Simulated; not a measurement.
**CH5FO2Si: ladder of methods at one geometry in Python**

The task is a ladder of methods at one geometry, for CH5FO2Si.

Program: an electronic-structure code through its Python package. The levels of theory stand in the script. These are calculated values, not measurements.

## 1. The system

Bond lengths: O1–Si2 1.622 Å, Si2–C3 1.845 Å, C3–O4 1.456 Å, C3–F5 1.378 Å, O1–H6 0.960 Å, Si2–H7 1.481 Å, Si2–H8 1.442 Å, C3–H9 1.108 Å, O4–H10 0.956 Å. Angles: O1–Si2–C3 112.0°, O1–Si2–H7 109.3°, O1–Si2–H8 107.3°, C3–Si2–H7 109.7°, C3–Si2–H8 109.7°, H7–Si2–H8 108.7°, Si2–O1–H6 120.7°, Si2–C3–O4 121.1°, Si2–C3–F5 110.7°, Si2–C3–H9 112.4°, O4–C3–F5 103.3°, O4–C3–H9 100.7°, F5–C3–H9 107.5°, C3–O4–H10 105.4°.

Input file ch5fo2si.xyz:

```xyz
10

O    -1.36850    1.55440    0.10500
Si   -0.85580    0.19650   -0.61950
C     0.83630   -0.28660   -0.06340
O     1.17710   -0.33610    1.35130
F     1.15250   -1.55150   -0.50990
H    -1.36830    1.62890    1.06200
H    -0.86120    0.39260   -2.08740
H    -1.79420   -0.84790   -0.28900
H     1.61720    0.40390   -0.43970
H     1.54810   -1.20540    1.49350
```

## 2. The script

Contents of methods_ch5fo2si.py:

```python
"""One geometry of CH5FO2Si, method by method."""

from pathlib import Path

import dft as az
import numpy as np

molecule = az.Crystal.molecule_from_extxyz("ch5fo2si.xyz")

calc = (
    molecule.calculation()
    .basis(gaussian="def2-SVP")
    .scf(lower_state_search="standard")
)

print("functional    E (Ha)        dipole (D)   HOMO (eV)  LUMO (eV)")
for name in ["cam_b3lyp", "pbe", "b3lyp", "blyp", "revpbe"]:
    rep = calc.functional(name).forces().orbitals().run(threads=1, runs_dir="runs").report
    lines = Path(rep["orbitals_path"]).read_text().splitlines()
    field_of = lambda key: [line.split("=")[1].strip() for line in lines if line.startswith(key)]
    orbitals = [(27.211386 * float(e), s, float(n)) for e, s, n in zip(field_of("Ene="), field_of("Spin="), field_of("Occup="))]
    homo = max(e for e, _, n in orbitals if n > 0.5)
    lumo = min(e for e, _, n in orbitals if n < 0.5)
    dipole = 4.803205 * np.linalg.norm(rep["charge_distribution"]["dipole_moment_e_ang"])
    print(f"{name:10s} {rep['free_energy_ev'] / 27.211386246:14.6f} {dipole:9.3f} {homo:11.3f} {lumo:10.3f}")
```

## 3. What the engine is handed

The engine receives this input (first run):

```yaml
crystal:
  periodic: [false, false, false]
  atoms:
    - { symbol: O, position_ang: [-1.3685, 1.5544, 0.105] }
    - { symbol: Si, position_ang: [-0.8558, 0.1965, -0.6195] }
    - { symbol: C, position_ang: [0.8363, -0.2866, -0.0634] }
    - { symbol: O, position_ang: [1.1771, -0.3361, 1.3513] }
    - { symbol: F, position_ang: [1.1525, -1.5515, -0.5099] }
    - { symbol: H, position_ang: [-1.3683, 1.6289, 1.062] }
    - { symbol: H, position_ang: [-0.8612, 0.3926, -2.0874] }
    - { symbol: H, position_ang: [-1.7942, -0.8479, -0.289] }
    - { symbol: H, position_ang: [1.6172, 0.4039, -0.4397] }
    - { symbol: H, position_ang: [1.5481, -1.2054, 1.4935] }
basis:
  gaussian:
    orbitals: def2-SVP
hamiltonian:
  xc: cam_b3lyp
scf:
  lower_state_search: standard
output:
  orbitals: {}
  forces: true
```

## 4. The run

On the command line:

```sh
python methods_ch5fo2si.py
```

Output:

```text
functional    E (Ha)        dipole (D)   HOMO (eV)  LUMO (eV)
cam_b3lyp     -580.497949     0.780      -9.006      1.520
pbe           -580.124117     0.875      -5.804     -0.530
b3lyp         -580.605145     0.799      -7.276      0.191
blyp          -580.517170     0.867      -5.689     -0.386
revpbe        -580.423590     0.861      -5.769     -0.418
```

It took 15 s on 1 thread of Arm Neoverse V2, shared host; peak memory 0.28 GiB.

## 5. What changed from run to run

The engine's inputs for some of the other runs:

Run 2, against run 1:

```diff
@@ -18 +18 @@
-  xc: cam_b3lyp
+  xc: pbe
```

Run 4, against run 1:

```diff
@@ -18 +18 @@
-  xc: cam_b3lyp
+  xc: blyp
```

Run 5, against run 1:

```diff
@@ -18 +18 @@
-  xc: cam_b3lyp
+  xc: revpbe
```

## 6. The engine's runs

One row for each of the 5 runs:

```tsv
run	functional	energy (eV)	SCF cycles	CPU time (s)
1	cam_b3lyp	-15796.1539	17	3.7
2	pbe	-15785.9814	18	2.4
3	b3lyp	-15799.0709	17	3.3
4	blyp	-15796.6769	18	2.6
5	revpbe	-15794.1305	18	2.4
```

Totals hang on method, basis and potentials, so only like runs compare.

The fields below are those of run 1.

## 7. Pictures from the orbitals

Orbitals, density, ELF and potential are computed afterwards from the orbital file.

Frontier orbitals at CAM-B3LYP/def2-SVP, with the share of their density that lies nearest to each atom:

```tsv
orbital	energy (eV)	lies on
HOMO-1	-10.34	O1 40 %; H8 30 %; H7 14 %
HOMO	-9.01	O4 45 %; C3 15 %; H9 12 %
LUMO	1.52	H6 19 %; Si2 17 %; O1 15 %
```

ELF in a plane through or near 5 of the atoms.

Ten even steps from ' ' (0.00) to '@' (1.00):
```
                                                        
                                                        
                                                        
                                  ..::..                
                ..::::..        ++##%%##::              
              ::++####**--      ##@@@@@@++..            
            ::==##%%%%%%==..    ++%%@@%%**--::          
          ..==**%%====##--      ==##****%%##++::        
          ::**####****##--::::::**##****%%%%**--        
          ..------++##==++%%##::..--##%%##**==..        
                  ::::++==@@**..##++..--::..            
            ..--++****==++%%++..##**..::..              
            ==**%%####++::==--::--++@@%%++::            
            --**%%%%%%++..  ..++@@@@@@@@@@**..          
            ..--**##**==    ..**@@@@@@@@@@##..          
                ......        ==@@@@@@@@##==            
                              ..==**##++::              
                                                        
                                                        
                                                        
```
The map spans 9.8 Å across and 8.7 Å up, centred on the molecule. Atoms in the plane (x, y in Å): O1 (1.9, 0.8), Si2 (1.0, -0.4), C3 (-0.8, -0.2), O4 (-1.5, 1.0), H6 (1.6, 1.7).

log10 of the density (e/Å³) in the same plane.

Ten even steps from '0' (-4.0) to '9' (1.3):
```
0000000000000000000000000000
0000000000000000000000000000
0000000000000000011100000000
0000000012210001223221000000
0000002334433212444443100000
0000124566664434567655320000
0001235678875444678776431000
0001346789986555678876542000
0001346788886666779987542000
0001245677777776777776431000
0000234567798877997655431000
0000135677877777996654321000
0000135688876666777654321000
0000135678875556677654321000
0000024566664445666654220000
0000002344433234455443210000
0000000012211122333322100000
0000000000000011222211000000
0000000000000000000000000000
0000000000000000000000000000
```
The map spans 9.8 Å across and 8.7 Å up, centred on the molecule. Atoms in the plane (x, y in Å): O1 (1.9, 0.8), Si2 (1.0, -0.4), C3 (-0.8, -0.2), O4 (-1.5, 1.0), H6 (1.6, 1.7).

On the surface of density 0.002 e/bohr³ the electrostatic potential runs from -1.24 V near O4 to 2.13 V near H6.

## 8. Results

```
                                            quantity     value
                                       runs compared         5
HOMO-LUMO gap of the mean field (CAM-B3LYP/def2-SVP)  10.53 eV
```

In words: All 5 runs converged (17 to 18 cycles). Reading the output:
- The geometry is a force-field or estimated start, not a minimum of this method, and the basis set is short of its limit. A lower total doesn't mark the better method: functionals have no common bound, and MP2 and coupled cluster aren't variational.
- b3lyp holds the VWN-RPA fit, as in Gaussian; the form of ORCA and Turbomole is b3lyp5.
- Levels such as HOMO and LUMO are orbital energies: with these approximate functionals they aren't the ionisation energy and electron affinity, and their gap isn't the fundamental gap.
